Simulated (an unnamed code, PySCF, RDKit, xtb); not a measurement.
# CH5As: from the formula to a structure

Task: start from the formula CH5As, draw up candidate structures, narrow them down in stages, and characterise the one that lies lowest at 298.15 K.

Plan: many cheap relaxations first (GFN2-xTB), then density-functional screening, relaxation at PBE0-D4/def2-TZVP, vibrations and a final energy. The numbers are computed, not measured.

7 further runs of the same task are left out: 7 set aside as unsound or not needed.

**1. Drawing up candidates**

All bonding patterns within simple valence rules are listed by program: one Lewis structure each, at most two rings and one unusual centre or charged pair. O–O, O–halogen and N–halogen bonds and N–N–N chains are not drawn. That gives 2 candidates.

```
label          SMILES     spin
 c631         C[AsH2]  singlet
 c757  [CH2-][As@H3+]  singlet
```

Candidates are built by distance geometry, with a force field where one applies, in up to four conformers (letters a to d). 16 starts with atoms placed at random are added, to find patterns that the rules miss.

**2. Search with GFN2-xTB**

All 18 starts are relaxed the same way. One of them, c693 (atoms placed at random), in full:

start.xyz

```xyz
7
c693
C      0.534370     0.387070    -1.575560
As    -0.239820     0.321530     0.675040
H     -1.279490    -1.090220     1.598060
H      0.908260     1.312030     0.480410
H      0.839120    -1.029620    -0.009640
H      0.848220    -1.103450     1.676720
H     -0.641440     0.229030    -2.041380
```

Launch:

```
$ xtb start.xyz --gfn 2 --opt
```

Log (excerpt; [...] marks lines left out):

```text
* xtb version 6.7.1
[...]
          :  # basis functions                  19          :
[...]
          :  # electrons                        14          :
[...]
          :  Hamiltonian                  GFN2-xTB          :
[...]
          :  net charge                          0          :
          :  unpaired electrons                  0          :
[...]
   *** convergence criteria satisfied after 26 iterations ***
[...]
   *** GEOMETRY OPTIMIZATION CONVERGED AFTER 29 ITERATIONS ***
[...]
   *** convergence criteria satisfied after 3 iterations ***
[...]
         ::                     SUMMARY                     ::
         :::::::::::::::::::::::::::::::::::::::::::::::::::::
         :: total energy              -7.038526981902 Eh    ::
         :: gradient norm              0.000681226606 Eh/a0 ::
         :: HOMO-LUMO gap              6.327663097798 eV    ::
         ::.................................................::
         :: SCC energy                -7.105760093560 Eh    ::
         :: -> isotropic ES            0.001779635766 Eh    ::
         :: -> anisotropic ES          0.000814002451 Eh    ::
         :: -> anisotropic XC          0.003121544592 Eh    ::
         :: -> dispersion             -0.002600128235 Eh    ::
         :: repulsion energy           0.067233111658 Eh    ::
         :: add. restraining           0.000000000000 Eh    ::
         :: total charge              -0.000000000000 e     ::
         :::::::::::::::::::::::::::::::::::::::::::::::::::::
[...]
         7        2.0000           -0.3940271             -10.7220 (HOMO)
         8                         -0.1614897              -4.3944 (LUMO)
[...]
     #   Z          covCN         q      C6AA      α(0)
     1   6 C        3.692    -0.132    23.229     6.896
     2  33 As       2.863     0.076   212.103    26.691
     3   1 H        0.971    -0.036     3.755     3.028
     4   1 H        0.925     0.041     2.437     2.441
     5   1 H        0.925     0.046     2.364     2.404
     6   1 H        0.971    -0.036     3.756     3.029
     7   1 H        0.925     0.041     2.440     2.443
[...]
     #   Z sym  total        # sym  WBO       # sym  WBO       # sym  WBO
 ---------------------------------------------------------------------------
     1   6 C    3.986 --     2 As   1.083     5 H    0.966     7 H    0.964
                             4 H    0.964
     2  33 As   3.144 --     1 C    1.083     3 H    0.986     6 H    0.986
     3   1 H    0.999 --     2 As   0.986
     4   1 H    0.998 --     1 C    0.964
     5   1 H    0.998 --     1 C    0.966
     6   1 H    0.999 --     2 As   0.986
     7   1 H    0.998 --     1 C    0.964
 ---------------------------------------------------------------------------
[...]
molecular dipole:
                 x           y           z       tot (Debye)
 q only:       -0.002       0.138      -0.095
   full:        0.156      -0.097      -0.527       1.417
molecular quadrupole (traceless):
[...]
          | TOTAL ENERGY               -7.038526981902 Eh   |
          | GRADIENT NORM               0.000681226606 Eh/α |
          | HOMO-LUMO GAP               6.327663097798 eV   |
           -------------------------------------------------
[...]
```

**3. Distinct minima at GFN2-xTB**

18 of the 18 relaxations converged; 15 ended on a minimum already found. 3 distinct structures remain:

```
label             start    SMILES after     spin  energy (kcal/mol)        note
c631a  drawn and random         C[AsH2]  singlet                0.0            
 c184            random  C=[AsH].[H][H]  singlet               48.2  fell apart
 c358  random and drawn   [CH2][AsH3] ‡  singlet               54.2
```

‡ marks the bonded skeleton alone, with all bonds drawn single: no Lewis structure was assigned that passes a check against the bond lengths.

**4. Screening with a density functional**

A choice of the minima (the low ones first, few conformers of a pattern, up to a cap) and the lowest that fell apart get a single point at r2SCAN-D4/def2-SVP on the tight-binding geometry, and one at HF/STO-3G for comparison. The lowest singlets are also tried as triplets at the same geometry (label ending in t). The first, c631a:

input.yaml

```yaml
crystal:
  periodic: [false, false, false]
  atoms:
    - {symbol: C, position_ang: [-2.732571, 0.250657, -1.753573]}
    - {symbol: As, position_ang: [-2.486951, -1.556639, -0.998260]}
    - {symbol: H, position_ang: [-2.668523, 1.025578, -0.992840]}
    - {symbol: H, position_ang: [-1.969959, 0.435200, -2.510099]}
    - {symbol: H, position_ang: [-3.706688, 0.312386, -2.238580]}
    - {symbol: H, position_ang: [-3.390485, -1.320653, 0.178425]}
    - {symbol: H, position_ang: [-1.312658, -1.171798, -0.144096]}
basis:
  gaussian:
    orbitals: def2-SVP
magnetization:
  spin_polarized: false
hamiltonian:
  xc: {name: r2SCAN}
  dispersion: d4
scf:
  lower_state_search: "off"
```

Launch:

```
$ dft run input.yaml --threads 2 --pin off --max-ram 4350MiB --events-out events.jsonl --progress --plain --runs-dir runs
```

Log:

```text
Warning: RAYON_NUM_THREADS=2 ignored (pool sized by the plan → 2); use --threads N
Functional definition: r2SCAN
  name "r2SCAN"
  parameter k0 = 0.174
  parameter k1 = 0.065
  parameter a1 = 4.9479
  exchange = r2scan_x(k0 = k0, k1 = k1, a1 = a1)
  correlation = r2scan_c
these checks for a lower state are left out or cut short: stability, starts, cluster_reference, orbital_swaps, neighbouring_geometries, increment
811 factors; their error is unknown
mean field evaluation 1: about -61945.6104 eV, gradient 4.5e1 eV
mean field evaluation 2: about -61939.6802 eV, gradient 6.1e1 eV
mean field evaluation 4: about -61950.4692 eV, gradient 1.5e0 eV
mean field evaluation 8: about -61950.4322 eV, gradient 1.5e-2 eV
mean field -61950.43216803 eV, -2276.6363906640 hartree, gradient 7.4e-6 eV, S^2 0.000000; 0 other end points of the search recorded, 0 dependent functions left out
reference -61950.43217587 eV, -2276.6363909520 hartree; 22, 22 occupied and 49, 49 virtual orbitals, 811 factors
Total energy: -61950.45360728 eV, -2276.6371785420 hartree
Checks for a lower state left out: stability, starts, cluster_reference, orbital_swaps, neighbouring_geometries, increment
```

Run time: 0.79 s. Hardware: 2 threads of Intel Xeon at 2.70GHz, shared host.

Relative energies in kcal/mol, each column from its lowest structure that stays in one piece:

```
 label          SMILES     spin  GFN2-xTB  HF/STO-3G  r2SCAN-D4/def2-SVP
 c631a         C[AsH2]  singlet       0.0        0.0                 0.0
  c184  C=[AsH].[H][H]  singlet      48.2       79.0                45.1
  c358   [CH2][AsH3] ‡  singlet      54.2      115.4                67.2
c631at         C[AsH2]  triplet         –          –               131.6
 c358t   [CH2][AsH3] ‡  triplet         –          –               137.8
```

‡ marks the bonded skeleton alone, with all bonds drawn single: no Lewis structure was assigned that passes a check against the bond lengths.

**5. Refinement at PBE0-D4/def2-TZVP**

3 candidates are relaxed at PBE0-D4/def2-TZVP (chosen among the lowest in one piece, with other spins of them). The first, c631a:

Edit input.yaml of step 4 so:

```diff
@@ -12,7 +12,5 @@
   gaussian:
-    orbitals: def2-SVP
-magnetization:
-  spin_polarized: false
+    orbitals: def2-TZVP
 hamiltonian:
-  xc: {name: r2SCAN}
+  xc: pbe0
   dispersion: d4
@@ -20 +18,3 @@
   lower_state_search: "off"
+relax:
+  f_tol: 0.003
```

Launch:

```
$ dft run input.yaml --threads 2 --pin off --max-ram 4350MiB --events-out events.jsonl --progress --plain --runs-dir runs
```

Log (excerpt; [...] marks lines left out):

```text
Warning: RAYON_NUM_THREADS=2 ignored (pool sized by the plan → 2); use --threads N
[...]
Functional definition: PBE0
  name "PBE0"
[...]
823 factors; their error is unknown
[...]
mean field -61951.24054461 eV, -2276.6660979554 hartree, gradient 3.6e-6 eV, S^2 0.000000; 0 other end points of the search recorded, 0 dependent functions left out
[...]
reference -61951.24057000 eV, -2276.6660988883 hartree; 22, 22 occupied and 87, 87 virtual orbitals, 823 factors
relax step   1: F+E_penalty+E_count = -61951.31896921 eV  Δ(F+E_penalty+E_count) = +0.000e0 eV  max|allowed force component| = 4.335e-1 eV/Å  Δτ_max = 0.0000 Å  (15 SCF iters, accepted)
[...]
relax step   5: F+E_penalty+E_count = -61951.33681271 eV  Δ(F+E_penalty+E_count) = -6.141e-6 eV  max|allowed force component| = 8.129e-3 eV/Å  Δτ_max = 0.0012 Å  (21 SCF iters, accepted)
[...]
relax step   6: F+E_penalty+E_count = -61951.33681441 eV  Δ(F+E_penalty+E_count) = -1.703e-6 eV  max|allowed force component| = 6.150e-4 eV/Å  Δτ_max = 0.0003 Å  (21 SCF iters, accepted)
Total energy: -61951.33684010 eV, -2276.6696367495 hartree
Atom 0 at    -2.733805     0.264098    -1.754185 Å, force     0.000062     0.000208     0.000615 eV/Å
Atom 1 at    -2.487672    -1.539397    -0.994319 Å, force    -0.000032    -0.000316     0.000073 eV/Å
Atom 2 at    -2.671504     1.044523    -0.998855 Å, force    -0.000037    -0.000063    -0.000200 eV/Å
Atom 3 at    -1.966071     0.426675    -2.510891 Å, force     0.000242     0.000116    -0.000298 eV/Å
Atom 4 at    -3.709233     0.303121    -2.239438 Å, force    -0.000292     0.000071    -0.000252 eV/Å
Atom 5 at    -3.429385    -1.338746     0.187156 Å, force     0.000026    -0.000026     0.000050 eV/Å
Atom 6 at    -1.270164    -1.185542    -0.148491 Å, force     0.000031     0.000009     0.000013 eV/Å
Dipole moment:    -0.017478     0.198664    -0.021737 e Å
Checks for a lower state left out: stability, starts, cluster_reference, orbital_swaps, neighbouring_geometries, increment
```

It took 7.5 s on 2 threads of Intel Xeon at 2.70GHz, shared host.

Energy change by step (eV): 0.0000, -0.0140, -0.0178, -0.0178, -0.0178, -0.0178.

After the run. Bond lengths: C1–As2 1.972 Å, C1–H3 1.088 Å, C1–H4 1.090 Å, C1–H5 1.090 Å, As2–H6 1.524 Å, As2–H7 1.524 Å. Angles: C1–As2–H6 95.8°, C1–As2–H7 95.8°, As2–C1–H3 112.4°, As2–C1–H4 108.4°, As2–C1–H5 108.4°, H6–As2–H7 91.9°, H3–C1–H4 109.5°, H3–C1–H5 109.5°, H4–C1–H5 108.4°.

**6. After refinement**

```
 label     spin  r2SCAN-D4/def2-SVP (kcal/mol)  PBE0-D4/def2-TZVP, relaxed (kcal/mol)     time
 c631a  singlet                            0.0                                    0.0    7.5 s
  c358  singlet                           67.2                                   64.8      9 s
c631at  triplet                          131.6                                   69.4  1.7 min
```

c631a: Bond lengths: C1–As2 1.972 Å, C1–H3 1.088 Å, C1–H4 1.090 Å, C1–H5 1.090 Å, As2–H6 1.524 Å, As2–H7 1.524 Å. Angles: C1–As2–H6 95.8°, C1–As2–H7 95.8°, As2–C1–H3 112.4°, As2–C1–H4 108.4°, As2–C1–H5 108.4°, H6–As2–H7 91.9°, H3–C1–H4 109.5°, H3–C1–H5 109.5°, H4–C1–H5 108.4°.

c358: Bond lengths: C1–As2 1.811 Å, As2–H3 1.503 Å, As2–H4 1.553 Å, As2–H5 1.503 Å, C1–H6 1.089 Å, C1–H7 1.089 Å. Angles: C1–As2–H3 111.1°, C1–As2–H4 131.3°, C1–As2–H5 111.1°, As2–C1–H6 111.3°, As2–C1–H7 111.3°, H3–As2–H4 97.9°, H3–As2–H5 104.0°, H4–As2–H5 97.9°, H6–C1–H7 113.5°.

c631at: Bond lengths: C1–As2 1.952 Å, C1–H3 1.091 Å, C1–H4 1.091 Å, C1–H5 1.088 Å, As2–H6 1.667 Å, As2–H7 1.656 Å. Angles: C1–As2–H6 94.3°, C1–As2–H7 92.4°, As2–C1–H3 109.4°, As2–C1–H4 109.4°, As2–C1–H5 110.0°, H6–As2–H7 173.3°, H3–C1–H4 108.2°, H3–C1–H5 109.9°, H4–C1–H5 109.9°.

**7. Harmonic analysis of the finalists**

The lowest few in one piece go on as finalists. Harmonic vibrations at PBE0-D4/def2-TZVP test each finalist and give the zero-point energy and the thermal terms. The first, c631a:

input.yaml

```yaml
crystal:
  periodic: [false, false, false]
  atoms:
    - symbol: C
      position_ang: [-2.733805, 0.264098, -1.754185]
    - symbol: As
      position_ang: [-2.487672, -1.539397, -0.994319]
    - symbol: H
      position_ang: [-2.671504, 1.044523, -0.998855]
    - symbol: H
      position_ang: [-1.966071, 0.426675, -2.510891]
    - symbol: H
      position_ang: [-3.709233, 0.303121, -2.239438]
    - symbol: H
      position_ang: [-3.429385, -1.338746, 0.187156]
    - symbol: H
      position_ang: [-1.270164, -1.185542, -0.148491]
basis:
  gaussian: {orbitals: def2-TZVP}
scf: {lower_state_search: "off"}
phonons: {}
hamiltonian: {xc: {name: PBE0}, dispersion: d4}
```

Launch:

```
$ dft run input.yaml --threads 2 --pin off --max-ram 4350MiB --events-out events.jsonl --progress --plain --runs-dir runs
```

Log (excerpt; [...] marks lines left out):

```text
Warning: RAYON_NUM_THREADS=2 ignored (pool sized by the plan → 2); use --threads N
Functional definition: PBE0
  name "PBE0"
[...]
823 factors; their error is unknown
[...]
mean field -61951.25852420 eV, -2276.6667586932 hartree, gradient 3.6e-6 eV, S^2 0.000000; 0 other end points of the search recorded, 0 dependent functions left out
[...]
reference -61951.25854990 eV, -2276.6667596375 hartree; 22, 22 occupied and 87, 87 virtual orbitals, 823 factors
[...]
823 factors; their error is unknown
mean field -61951.25836060 eV, -2276.6667526809 hartree, gradient 8.5e-7 eV, S^2 0.000000; 0 other end points of the search recorded, 0 dependent functions left out
[...]
reference -61951.25838629 eV, -2276.6667536252 hartree; 22, 22 occupied and 87, 87 virtual orbitals, 823 factors
[...]
823 factors; their error is unknown
[...]
Total energy: -61951.33683968 eV, -2276.6696367341 hartree
Atom 0 at    -2.733805     0.264098    -1.754185 Å, force     0.000069     0.000214     0.000610 eV/Å
Atom 1 at    -2.487672    -1.539397    -0.994319 Å, force    -0.000035    -0.000314     0.000073 eV/Å
Atom 2 at    -2.671504     1.044523    -0.998855 Å, force    -0.000037    -0.000068    -0.000200 eV/Å
Atom 3 at    -1.966071     0.426675    -2.510891 Å, force     0.000234     0.000116    -0.000295 eV/Å
Atom 4 at    -3.709233     0.303121    -2.239438 Å, force    -0.000287     0.000069    -0.000253 eV/Å
Atom 5 at    -3.429385    -1.338746     0.187156 Å, force     0.000023    -0.000027     0.000052 eV/Å
Atom 6 at    -1.270164    -1.185542    -0.148491 Å, force     0.000034     0.000011     0.000011 eV/Å
Dipole moment:    -0.017478     0.198664    -0.021737 e Å
Vibrations: 194.75 580.55 646.92 678.48 921.46 959.11 994.29 1281.83 1461.26 1466.02 2197.64 2207.94 3072.01 3160.46 3177.70 cm⁻¹, zero-point energy 1.425844 eV
Checks for a lower state left out: stability, starts, cluster_reference, orbital_swaps, neighbouring_geometries, increment
```

It took 56 s on 2 threads of Intel Xeon at 2.70GHz, shared host.

**8. Thermal terms of the finalists**

At 298.15 K and 1 atm, ideal gas, rigid rotor and harmonic oscillator:

```
 label         SMILES     spin  point group  lowest mode (cm⁻¹)  zero-point (kcal/mol)  G − E (kcal/mol)
 c631a        C[AsH2]  singlet           Cs                 195                   32.9              16.6
  c358  [CH2][AsH3] ‡  singlet           Cs                 296                   30.0              13.9
c631at        C[AsH2]  triplet           Cs                  65                   29.6              12.2
```

‡ marks the bonded skeleton alone, with all bonds drawn single: no Lewis structure was assigned that passes a check against the bond lengths.

**9. Energies at the top level**

Single points at CCSD(T)/def2-TZVPP on the refined geometries decide the order.

c631a, CCSD(T)/def2-TZVPP:

input.yaml

```yaml
basis:
  gaussian:
    orbitals: def2-TZVPP
crystal:
  periodic: [false, false, false]
  atoms:
    - {symbol: C, position_ang: [-2.733805, 0.264098, -1.754185]}
    - {symbol: As, position_ang: [-2.487672, -1.539397, -0.994319]}
    - {symbol: H, position_ang: [-2.671504, 1.044523, -0.998855]}
    - {symbol: H, position_ang: [-1.966071, 0.426675, -2.510891]}
    - {symbol: H, position_ang: [-3.709233, 0.303121, -2.239438]}
    - {symbol: H, position_ang: [-3.429385, -1.338746, 0.187156]}
    - {symbol: H, position_ang: [-1.270164, -1.185542, -0.148491]}
correlation:
  method: ccsd_t
  frozen_orbitals: {As: 9, H: 0, C: 1}
```

Launch:

```
$ dft run input.yaml --threads 2 --pin off --max-ram 4350MiB --events-out events.jsonl --progress --plain --runs-dir runs
```

Log (excerpt; [...] marks lines left out):

```text
Warning: RAYON_NUM_THREADS=2 ignored (pool sized by the plan → 2); use --threads N
Functional definition: HF
  name "HF"
[...]
877 factors; integrals over basis functions are off by at most 1.0e-3 eV
[...]
mean field -61905.45572119 eV, -2274.9835367286 hartree, gradient 9.7e-7 eV, S^2 0.000000; 0 other end points of the search recorded, 0 dependent functions left out
10 core orbitals not correlated: weight in the atoms' cores, before any rotation towards them, 1.000 or more for the frozen orbitals, at most 0.000 for the correlated occupied ones
reference -61905.45572119 eV, -2274.9835367286 hartree; 12, 12 occupied and 127, 127 virtual orbitals, 877 factors
second order -12.57886055 eV of doubles, -0.00000000 eV of singles
cycle   1  -12.88304080 eV  change   -3.0e-1 eV  update   7.7e-2
[...]
cycle   8  -13.30661630 eV  change   -1.1e-5 eV  update   2.4e-5
perturbative correction -0.47251842 eV, -0.0173647315 hartree
Total energy: -61919.23485590 eV, -2275.4899105894 hartree
```

Wall time 15 s (2 threads of Intel Xeon at 2.70GHz, shared host); peak memory 0.96 GiB.

**10. c358 at CCSD(T)/def2-TZVPP**

input.yaml

```yaml
crystal:
  periodic: [false, false, false]
  atoms:
    - {symbol: C, position_ang: [0.115733, 1.505540, -0.668115]}
    - {symbol: As, position_ang: [-0.621411, -0.148411, -0.652984]}
    - {symbol: H, position_ang: [-1.421300, -0.373119, 0.599564]}
    - {symbol: H, position_ang: [-1.583354, -0.850047, -1.649561]}
    - {symbol: H, position_ang: [0.438484, -1.213044, -0.604258]}
    - {symbol: H, position_ang: [-0.646683, 2.279539, -0.593728]}
    - {symbol: H, position_ang: [0.782893, 1.633961, -1.519169]}
basis:
  gaussian: {orbitals: def2-TZVPP}
correlation: {method: ccsd_t, frozen_orbitals: {As: 9, H: 0, C: 1}}
```

Launch:

```
$ dft run input.yaml --threads 2 --pin off --max-ram 4350MiB --events-out events.jsonl --progress --plain --runs-dir runs
```

Log (excerpt; [...] marks lines left out):

```text
Warning: RAYON_NUM_THREADS=2 ignored (pool sized by the plan → 2); use --threads N
Functional definition: HF
  name "HF"
[...]
880 factors; integrals over basis functions are off by at most 9.1e-4 eV
[...]
mean field -61902.50050158 eV, -2274.8749344114 hartree, gradient 2.7e-6 eV, S^2 0.000000; 0 other end points of the search recorded, 0 dependent functions left out
10 core orbitals not correlated: weight in the atoms' cores, before any rotation towards them, 1.000 or more for the frozen orbitals, at most 0.000 for the correlated occupied ones
reference -61902.50050158 eV, -2274.8749344114 hartree; 12, 12 occupied and 127, 127 virtual orbitals, 880 factors
second order -12.74655075 eV of doubles, -0.00000000 eV of singles
cycle   1  -12.95684078 eV  change   -2.1e-1 eV  update   8.3e-2
[...]
cycle  10  -13.40553636 eV  change    1.2e-5 eV  update   1.5e-5
perturbative correction -0.51996664 eV, -0.0191084216 hartree
Total energy: -61916.42600458 eV, -2275.3866872075 hartree
```

Wall time 16 s (2 threads of Intel Xeon at 2.70GHz, shared host); peak memory 0.96 GiB.

**11. Putting it together**

Energies in kcal/mol from c631a; G adds the thermal terms to the CCSD(T)/def2-TZVPP energy. The columns left of the relaxed level are at the tight-binding geometries.

```
 label         SMILES     spin  r2SCAN-D4/def2-SVP  PBE0-D4/def2-TZVP  HF/def2-TZVPP  MP2/def2-TZVPP  CCSD(T)/def2-TZVPP     G  share at equilibrium     T1
 c631a        C[AsH2]  singlet                 0.0                0.0            0.0             0.0                 0.0   0.0               100.0 %  0.010
  c358  [CH2][AsH3] ‡  singlet                67.2               64.8           68.1            64.3                64.8  62.1               < 0.1 %  0.012
c631at        C[AsH2]  triplet               131.6               69.4           61.3            75.4                73.9  69.4               < 0.1 %  0.014
```

‡ marks the bonded skeleton alone, with all bonds drawn single: no Lewis structure was assigned that passes a check against the bond lengths.

Lowest found: c631a, `C[AsH2]`, a singlet of point group Cs. Bond lengths: C1–As2 1.972 Å, C1–H3 1.088 Å, C1–H4 1.090 Å, C1–H5 1.090 Å, As2–H6 1.524 Å, As2–H7 1.524 Å. Angles: C1–As2–H6 95.8°, C1–As2–H7 95.8°, As2–C1–H3 112.4°, As2–C1–H4 108.4°, As2–C1–H5 108.4°, H6–As2–H7 91.9°, H3–C1–H4 109.5°, H3–C1–H5 109.5°, H4–C1–H5 108.4°.

```xyz
7

C    -2.7338    0.2641   -1.7542
As   -2.4877   -1.5394   -0.9943
H    -2.6715    1.0445   -0.9989
H    -1.9661    0.4267   -2.5109
H    -3.7092    0.3031   -2.2394
H    -3.4294   -1.3387    0.1872
H    -1.2702   -1.1855   -0.1485
```

[end of part 1 of 2]
